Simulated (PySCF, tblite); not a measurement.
**C₅H₅Cl₃, a complex of two parts: infrared bands, interaction energy, NMR shifts and core binding energies**

What infrared bands, interaction energy, NMR shifts and core binding energies should one expect for `C1=CC=C1` with `ClC(Cl)Cl`?

Computed with tblite 0.8.0 and PySCF 2.14.0; each step states its level. No surroundings beyond the atoms listed, unless a continuum is named. Atoms count from 0, parts from 1.

## 1. The system as given

13 atoms, charge 0, multiplicity 1; geometry: rigid parts in contact. Parts: 1 = atoms 0–7, `C1=CC=C1`, charge 0; 2 = atoms 8–12, `ClC(Cl)Cl`, charge 0.

## 2. Bringing the parts together with GFN2-xTB

Job settings and geometry (Å):

```
{"job": {"kind": "dock", "xc": "GFN2-xTB", "basis": "xTB"}, "charge": 0, "multiplicity": 1, "parts": [{"atoms": "0-7", "charge": 0, "multiplicity": 1}, {"atoms": "8-12", "charge": 0, "multiplicity": 1}]}
C      0.964802     0.332839     0.027232
C      0.473967    -0.895205     0.127615
C     -0.964750    -0.332709    -0.026547
C     -0.473707     0.895246    -0.126599
H      1.938346     0.781724     0.040572
H      0.874074    -1.881265     0.258557
H     -1.938303    -0.781618    -0.043468
H     -0.874429     1.880988    -0.257363
Cl     2.640239    -0.363083     4.327422
C      2.366325     0.356536     2.734566
Cl     1.388399     1.823159     2.886959
Cl     3.912094     0.730614     1.959265
H      1.827305    -0.361199     2.113804
```

With the program's defaults for keys left out, this is: GFN2-xTB search for minima from random contacts, gas phase.

Command:

```
$ OMP_NUM_THREADS=1 python cluster_run.py task.json out
```

The driver reads the jobs from task.json and runs them one after another.

Standard output:

```text
step      E/eV     max force
  0    -727.38080    0.232
  1    -727.38208    0.176
  2    -727.38378    0.134
  3    -727.38626    0.165
  4    -727.38963    0.191
  5    -727.39243    0.197
  6    -727.39547    0.196
  7    -727.39868    0.216
  8    -727.40263    0.176
  9    -727.40640    0.185
 10    -727.40956    0.195
 11    -727.41219    0.127
 12    -727.41383    0.092
 13    -727.41496    0.112
 14    -727.41612    0.104
 15    -727.41740    0.089
 16    -727.41854    0.088
 17    -727.41931    0.067
 18    -727.41981    0.060
 19    -727.42021    0.049
 20    -727.42055    0.045
 21    -727.42085    0.039
 22    -727.42117    0.062
 23    -727.42155    0.068
 24    -727.42187    0.043
 25    -727.42202    0.022
 26    -727.42207    0.018
 27    -727.42211    0.017
 28    -727.42215    0.021
 29    -727.42221    0.028
 30    -727.42227    0.026
 31    -727.42232    0.021
 32    -727.42238    0.024
 33    -727.42246    0.030
 34    -727.42257    0.034
 35    -727.42270    0.036
 36    -727.42288    0.041
 37    -727.42319    0.060
 38    -727.42374    0.086
 39    -727.42463    0.107
 40    -727.42583    0.123
 41    -727.42730    0.112
 42    -727.42897    0.127
 43    -727.43063    0.151
 44    -727.43210    0.152
 45    -727.43092    0.228
 46    -727.43365    0.072
 47    -727.43413    0.059
 48    -727.43526    0.103
 49    -727.43586    0.076
 50    -727.43730    0.080
 51    -727.43812    0.098
 52    -727.43851    0.095
 53    -727.43897    0.076
 54    -727.43932    0.047
 55    -727.43957    0.052
 56    -727.43980    0.062
 57    -727.44010    0.067
 58    -727.44061    0.055
 59    -727.44097    0.060
 60    -727.44120    0.060
 61    -727.44145    0.042
 62    -727.44160    0.064
 63    -727.44171    0.028
 64    -727.44182    0.022
 65    -727.44194    0.024
 66    -727.44197    0.013

distinct minima (kcal/mol above the lowest): 0.00 0.24 1.12 2.36
binding energy -3.192 kcal/mol
```

The steps of the relaxation: (not every step is listed)

```
step  energy from step 0 (eV)  largest force (eV/Å)
   0                   0.0000                0.2322
   2                  -0.0030                0.1339
   4                  -0.0088                0.1909
   6                  -0.0147                0.1956
   8                  -0.0218                0.1764
  10                  -0.0288                0.1955
  12                  -0.0330                0.0914
  14                  -0.0353                0.1050
  16                  -0.0377                0.0882
  20                  -0.0398                0.0454
  24                  -0.0411                0.0435
  28                  -0.0413                0.0210
  32                  -0.0416                0.0243
  36                  -0.0421                0.0415
  40                  -0.0450                0.1232
  44                  -0.0513                0.1515
  48                  -0.0545                0.1034
  52                  -0.0577                0.0946
  56                  -0.0590                0.0619
  58                  -0.0598                0.0550
  60                  -0.0604                0.0600
  62                  -0.0608                0.0637
  64                  -0.0610                0.0221
  66                  -0.0612                0.0124
```

Close pairs (by a distance rule), those that changed most:

```csv
bond,before (Å),after (Å),change (Å)
C9–H12,1.091,1.096,+0.005
C1–C2,1.552,1.555,+0.003
C0–C1,1.326,1.329,+0.003
Cl8–C9,1.769,1.767,-0.002
C9–Cl10,1.769,1.768,-0.002
C9–Cl11,1.769,1.768,-0.001
C1–H5,1.072,1.073,+0.001
C0–H4,1.072,1.072,-0.001
```

Contacts between the parts in the structure taken on (a selection, picked against the atoms' radii; other short pairs can be missing):

```csv
atoms,distance (Å),kind (by distance and angle),angle (°)
C1···H12,2.30,inside the van der Waals sum,–
```

Minima and a leading contact of each: 0.00 kcal/mol, C1···H12 2.30 Å (inside the van der Waals sum); 0.24 kcal/mol, C3···H12 2.44 Å (inside the van der Waals sum); 1.12 kcal/mol, C3···Cl10 3.33 Å (inside the van der Waals sum); 2.36 kcal/mol, C1···Cl10 3.98 Å (beyond van der Waals contact).

## 3. Infrared spectrum: GFN2-xTB

Job settings and geometry (Å):

```
{"job": {"kind": "ir", "xc": "GFN2-xTB", "basis": "xTB"}, "charge": 0, "multiplicity": 1, "parts": [{"atoms": "0-7", "charge": 0, "multiplicity": 1}, {"atoms": "8-12", "charge": 0, "multiplicity": 1}]}
C      0.996207     0.308872    -0.568423
C      0.680871    -0.850988    -0.001779
C     -0.667198    -0.244870     0.481878
C     -0.347591     0.913820    -0.080091
H      1.821802     0.693165    -1.133084
H      1.126489    -1.824582     0.069774
H     -1.495373    -0.637485     1.037197
H     -0.803558     1.878151    -0.181468
Cl     2.085434    -0.603775     4.301234
C      2.113095     0.320504     2.795067
Cl     1.186010     1.814998     2.972743
Cl     3.779277     0.692397     2.334803
H      1.658897    -0.274179     1.994164
```

Level: GFN2-xTB harmonic vibrations, gas phase.

Standard output:

```text
mode    cm-1     km/mol
  1     -12.4      0.04
  2      -8.1      0.39
  3      26.2      0.15
  4      35.7      0.19
  5      55.0      0.04
  6      76.8      0.82
  7     228.8      3.89
  8     229.9      4.47
  9     338.0      5.08
 10     508.1      0.26
 11     643.5      2.34
 12     644.4      4.60
 13     646.9      4.27
 14     680.8     72.16
 15     757.0      0.30
 16     761.6      0.32
 17     786.0      1.13
 18     792.5      0.94
 19     899.7      0.05
 20     987.1      0.17
 21    1011.9      2.22
 22    1106.9      0.66
 23    1120.0     62.26
 24    1137.5     60.38
 25    1161.2      8.34
 26    1178.8      2.34
 27    1633.9      0.66
 28    1664.3      0.85
 29    2853.8     74.17
 30    3129.9     22.49
 31    3142.4     17.49
 32    3152.8     49.87
 33    3166.9      2.10
```

The strongest bands and the atoms that carry them:

| cm⁻¹ | km/mol | atoms |
| --- | --- | --- |
| 681 | 72.2 | H4 24 %, H6 24 %, H7 23 %, H5 21 % |
| 1120 | 62.3 | H12 93 % |
| 1138 | 60.4 | H12 93 % |
| 2854 | 74.2 | H12 93 % |
| 3130 | 22.5 | H5 78 %, H4 13 % |
| 3153 | 49.9 | H4 57 %, H7 16 %, H6 11 % |

Strongest bands of the parts alone (cm⁻¹, km/mol): part 1: 678 (58), 3134 (68), 3147 (107); part 2: 1120 (69), 1120 (69), 2934 (6).

On forming the cluster at 298.15 K and 1 atm (harmonic, kcal/mol): zero-point energy +0.22, all enthalpy terms beyond the electronic energy -0.05, −TΔS +10.83. 2 imaginary modes are left out of these sums, so they are rough.

## 4. Counterpoise and decomposition: PBE0-D3(BJ)/def2-SVPD

The job, as its differences from that of step 3:

```diff
@@ -1,2 +1,2 @@
-{"job": {"kind": "ir", "xc": "GFN2-xTB", "basis": "xTB"}, "charge": 0, "multiplicity": 1, "parts": [{"atoms": "0-7", "charge": 0, "multiplicity": 1}, {"atoms": "8-12", "charge": 0, "multiplicity": 1}]}
+{"job": {"kind": "inter", "xc": "PBE0", "basis": "def2-SVPD", "disp": "d3bj", "pairs": false}, "charge": 0, "multiplicity": 1, "parts": [{"atoms": "0-7", "charge": 0, "multiplicity": 1}, {"atoms": "8-12", "charge": 0, "multiplicity": 1}]}
 C      0.996207     0.308872    -0.568423
```

Method: PBE0-D3(BJ)/def2-SVPD interaction energy, counterpoise and uncorrected, gas phase.

Standard output:

```text
part 1, own basis, geometry of the cluster
coarse grid: 6824 points
cycle   1  E = -154.3338586589  dE =  5.970e-01  |g| = 2.741e-01  |ddm| = 5.037e+00
cycle   2  E = -154.3345639461  dE = -7.053e-04  |g| = 2.752e-01  |ddm| = 9.804e-01
cycle   3  E = -154.3550315481  dE = -2.047e-02  |g| = 2.123e-02  |ddm| = 3.749e-01
cycle   4  E = -154.3551394661  dE = -1.079e-04  |g| = 4.746e-03  |ddm| = 5.436e-02
cycle   5  E = -154.3551423184  dE = -2.852e-06  |g| = 3.248e-03  |ddm| = 1.613e-02
cycle   6  E = -154.3551450852  dE = -2.767e-06  |g| = 2.049e-04  |ddm| = 4.227e-03
final grid: 66320 points
cycle   7  E = -154.3804410801  dE = -1.282e-05  |g| = 5.141e-03  |ddm| = 8.690e-02
cycle   8  E = -154.3804398771  dE =  1.203e-06  |g| = 5.693e-03  |ddm| = 1.602e-02
cycle   9  E = -154.3804486277  dE = -8.751e-06  |g| = 5.140e-04  |ddm| = 7.311e-03
cycle  10  E = -154.3804486762  dE = -4.842e-08  |g| = 2.819e-04  |ddm| = 1.052e-03
cycle  11  E = -154.3804486967  dE = -2.057e-08  |g| = 3.333e-05  |ddm| = 4.338e-04
cycle  12  E = -154.3804486969  dE = -1.182e-10  |g| = 2.608e-05  |ddm| = 7.407e-05
converged SCF energy = -154.3804486969

part 2, own basis, geometry of the cluster
coarse grid: 6584 points
cycle   1  E = -1418.1512321408  dE =  4.236e-01  |g| = 4.739e-01  |ddm| = 2.857e+00
cycle   2  E = -1418.0238972523  dE =  1.273e-01  |g| = 8.886e-01  |ddm| = 1.445e+00
cycle   3  E = -1418.2115918922  dE = -1.877e-01  |g| = 2.636e-02  |ddm| = 9.293e-01
cycle   4  E = -1418.2117205676  dE = -1.287e-04  |g| = 1.431e-02  |ddm| = 7.025e-02
cycle   5  E = -1418.2117751279  dE = -5.456e-05  |g| = 1.352e-03  |ddm| = 2.688e-02
cycle   6  E = -1418.2117756395  dE = -5.116e-07  |g| = 5.679e-04  |ddm| = 3.901e-03
final grid: 51824 points
cycle   7  E = -1418.3531710020  dE = -8.330e-06  |g| = 3.577e-03  |ddm| = 2.010e-02
cycle   8  E = -1418.3531677662  dE =  3.236e-06  |g| = 5.090e-03  |ddm| = 1.023e-02
cycle   9  E = -1418.3531741697  dE = -6.403e-06  |g| = 7.532e-04  |ddm| = 6.210e-03
cycle  10  E = -1418.3531743155  dE = -1.459e-07  |g| = 6.782e-05  |ddm| = 1.039e-03
cycle  11  E = -1418.3531743168  dE = -1.231e-09  |g| = 1.239e-05  |ddm| = 1.473e-04
cycle  12  E = -1418.3531743168  dE = -4.115e-11  |g| = 2.436e-06  |ddm| = 2.427e-05
converged SCF energy = -1418.3531743168

part 1, own basis, relaxed alone
coarse grid: 6824 points
cycle   1  E = -154.3335209586  dE =  6.040e-01  |g| = 2.759e-01  |ddm| = 5.050e+00
cycle   2  E = -154.3341476771  dE = -6.267e-04  |g| = 2.775e-01  |ddm| = 9.765e-01
cycle   3  E = -154.3549422983  dE = -2.079e-02  |g| = 2.126e-02  |ddm| = 3.728e-01
cycle   4  E = -154.3550515769  dE = -1.093e-04  |g| = 4.217e-03  |ddm| = 5.436e-02
cycle   5  E = -154.3550558779  dE = -4.301e-06  |g| = 5.493e-04  |ddm| = 1.520e-02
final grid: 66320 points
cycle   6  E = -154.3803943474  dE = -1.275e-05  |g| = 5.271e-03  |ddm| = 9.321e-02
cycle   7  E = -154.3803924324  dE =  1.915e-06  |g| = 6.041e-03  |ddm| = 1.756e-02
cycle   8  E = -154.3804021320  dE = -9.700e-06  |g| = 8.573e-04  |ddm| = 7.785e-03
cycle   9  E = -154.3804023108  dE = -1.788e-07  |g| = 2.276e-04  |ddm| = 1.323e-03
cycle  10  E = -154.3804023233  dE = -1.252e-08  |g| = 5.999e-05  |ddm| = 4.330e-04
cycle  11  E = -154.3804023242  dE = -8.266e-10  |g| = 2.348e-05  |ddm| = 1.013e-04
converged SCF energy = -154.3804023242

part 2, own basis, relaxed alone
coarse grid: 6584 points
cycle   1  E = -1418.1515160895  dE =  4.207e-01  |g| = 4.743e-01  |ddm| = 2.854e+00
cycle   2  E = -1418.0233761787  dE =  1.281e-01  |g| = 8.906e-01  |ddm| = 1.449e+00
cycle   3  E = -1418.2120264887  dE = -1.887e-01  |g| = 2.634e-02  |ddm| = 9.324e-01
cycle   4  E = -1418.2121550547  dE = -1.286e-04  |g| = 1.426e-02  |ddm| = 6.986e-02
cycle   5  E = -1418.2122093079  dE = -5.425e-05  |g| = 1.342e-03  |ddm| = 2.684e-02
cycle   6  E = -1418.2122098122  dE = -5.043e-07  |g| = 5.654e-04  |ddm| = 3.902e-03
final grid: 51824 points
cycle   7  E = -1418.3531685435  dE = -8.987e-06  |g| = 3.681e-03  |ddm| = 2.281e-02
cycle   8  E = -1418.3531652421  dE =  3.301e-06  |g| = 5.191e-03  |ddm| = 1.072e-02
cycle   9  E = -1418.3531719029  dE = -6.661e-06  |g| = 7.999e-04  |ddm| = 6.399e-03
cycle  10  E = -1418.3531720665  dE = -1.635e-07  |g| = 7.149e-05  |ddm| = 1.095e-03
cycle  11  E = -1418.3531720678  dE = -1.356e-09  |g| = 1.277e-05  |ddm| = 1.571e-04
cycle  12  E = -1418.3531720679  dE = -5.411e-11  |g| = 2.662e-06  |ddm| = 2.504e-05
converged SCF energy = -1418.3531720679

cluster
final grid: 118144 points
cycle   1  E = -1572.7371033352  dE = -6.210e-03  |g| = 4.743e-02  |ddm| = 3.924e+00
cycle   2  E = -1572.7358297742  dE =  1.274e-03  |g| = 8.476e-02  |ddm| = 3.384e-01
cycle   3  E = -1572.7377170333  dE = -1.887e-03  |g| = 1.097e-02  |ddm| = 1.393e-01
cycle   4  E = -1572.7377472228  dE = -3.019e-05  |g| = 2.400e-03  |ddm| = 2.844e-02
cycle   5  E = -1572.7377482595  dE = -1.037e-06  |g| = 1.441e-03  |ddm| = 9.265e-03
cycle   6  E = -1572.7377488055  dE = -5.460e-07  |g| = 2.954e-04  |ddm| = 3.200e-03
cycle   7  E = -1572.7377488285  dE = -2.301e-08  |g| = 6.190e-05  |ddm| = 6.978e-04
cycle   8  E = -1572.7377488297  dE = -1.133e-09  |g| = 2.789e-05  |ddm| = 2.102e-04
cycle   9  E = -1572.7377488298  dE = -1.646e-10  |g| = 1.105e-05  |ddm| = 5.767e-05
converged SCF energy = -1572.7377488298

part 1 in the basis of the cluster
final grid: 118144 points
cycle   1  E = -154.3820033719  dE = -1.552e-03  |g| = 3.670e-03  |ddm| = 1.313e+00
cycle   2  E = -154.3820137285  dE = -1.036e-05  |g| = 8.194e-04  |ddm| = 7.650e-02
cycle   3  E = -154.3820137189  dE =  9.621e-09  |g| = 1.042e-03  |ddm| = 7.238e-03
cycle   4  E = -154.3820139789  dE = -2.600e-07  |g| = 3.395e-04  |ddm| = 2.004e-03
cycle   5  E = -154.3820140086  dE = -2.974e-08  |g| = 4.441e-05  |ddm| = 5.879e-04
cycle   6  E = -154.3820140091  dE = -5.430e-10  |g| = 1.021e-05  |ddm| = 1.001e-04
converged SCF energy = -154.3820140091

part 2 in the basis of the cluster
final grid: 118144 points
cycle   1  E = -1418.3548873446  dE = -1.715e-03  |g| = 2.603e-03  |ddm| = 3.309e+00
cycle   2  E = -1418.3548887782  dE = -1.434e-06  |g| = 2.153e-03  |ddm| = 1.302e-01
cycle   3  E = -1418.3548896682  dE = -8.900e-07  |g| = 1.134e-03  |ddm| = 1.046e-02
cycle   4  E = -1418.3548899825  dE = -3.143e-07  |g| = 2.020e-04  |ddm| = 2.326e-03
cycle   5  E = -1418.3548899929  dE = -1.044e-08  |g| = 1.578e-05  |ddm| = 4.607e-04
cycle   6  E = -1418.3548899930  dE = -6.025e-11  |g| = 6.689e-06  |ddm| = 8.874e-05
converged SCF energy = -1418.3548899930

Interaction energy (kcal/mol)
  counterpoise       -3.131
  uncorrected        -5.190
  dispersion part    -2.601
  deformation        -0.035
  binding            -3.167

Decomposition of the uncorrected value (kcal/mol)
  electrostatic      -3.922
  Pauli               5.635
  orbital            -4.302
  dispersion         -2.601

Charge of each part in the cluster: 0.012 -0.012
```

It took 47 s on 1 thread of Arm Neoverse V2, shared host; peak memory 0.67 GiB.

Contacts at this geometry (a selection, picked against the atoms' radii; other short pairs can be missing):

| atoms | distance (Å) | kind (by distance and angle) | angle (°) |
| --- | --- | --- | --- |
| C1···H12 | 2.30 | inside the van der Waals sum | – |

The decomposition goes in steps from the parts' own densities: electrostatics between them unchanged, then the rise on making their orbitals orthogonal (called Pauli here; it holds the exchange-correlation between the parts too, so it can be small or negative at long range), then orbital relaxation, then the dispersion term. Charges of the parts share the cluster's density out in proportion to the parts' own densities.

The SCF energies in the log hold no dispersion term; the tabulated energies do.

The parts:

```
part     SMILES  deformation (kcal/mol)  HOMO alone (eV)  charge in the cluster (e)
   1   C1=CC=C1                   -0.03            -5.57                      0.012
   2  ClC(Cl)Cl                    0.00            -8.98                     -0.012
```

A deformation below zero shows that the part was relaxed at another level.

0.09 electrons are displaced on forming the cluster; the change lies nearest to H12 12 %; Cl10 12 %; C0, C1 about 10 % each; C2, C9 about 8 % each.

(Part 1 of 3 ends here.)
